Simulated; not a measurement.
# Br2O: the cost of one run

Computed with an electronic-structure code (DFT PBE, scalar-relativistic, plane waves, PAW, unless a step's input says otherwise).

1 further run of the same task is left out (set aside as unsound or not needed).

### 1 The structure to begin with

Symmetry: P4/mmm, No. 123, tetragonal system. Conventional cell: a = 4.756 Å, b = 4.756 Å, c = 3.133 Å, α = 90.00°, β = 90.00°, γ = 90.00°. Around Br (site symmetry mmm) lie 4 O at 2.85 Å and 2 Br at 3.13 Å. Around O (site symmetry 4/mmm) lie 8 Br at 2.85 Å and 2 O at 3.13 Å.

Structure file:

```
Br O
1.0
     4.75638    0.00000    0.00000
     0.00000    4.75638    0.00000
     0.00000    0.00000    3.13330
Br O
2 1
Direct
  0.00000 0.50000 0.50000
  0.50000 0.00000 0.50000
  0.00000 0.00000 0.00000
```

(A quick probe on a coarse mesh, which set the mesh and smearing, is not shown.)

### 3 The relaxation

Input file input.yaml:

```yaml
crystal:
  lattice:
    - [4.7563821232, 0.0, 0.0]
    - [0.0, 4.7563821232, 0.0]
    - [0.0, 0.0, 3.1332967711]
  atoms:
    - { symbol: Br, position: [0.0, 0.5, 0.5], spin: 0.47 }
    - { symbol: Br, position: [0.5, 0.0, 0.5], spin: 0.47 }
    - { symbol: O, position: [0.0, 0.0, 0.0], spin: 1.76 }
basis:
  ecutwfc: 420
kpoints:
  mp_grid: { grid: [10, 10, 14] }
hamiltonian:
  xc: pbe
scf:
  occupations: { method: gaussian, width: 0.1 }
output:
  forces: true
  stress: true
  eigenvalues: true
  populations: true
magnetization:
  spin_polarized: true
relax:
  adjacent_minimum: "off"
  f_tol: 0.01
  max_steps: 80
  cell: { stress_tol: 0.05 }
```

The run is started by

```console
dft run input.yaml --threads 1 --pin off --max-ram 2560MiB --backend cpu --events-out ev --progress --plain --runs-dir out
```

Q: Estimate wall time and peak memory on 1 thread of Intel Xeon Platinum 8375C at 2.90GHz (Ice Lake), shared host.

About 5.2 min, with a peak of 0.63 GiB.
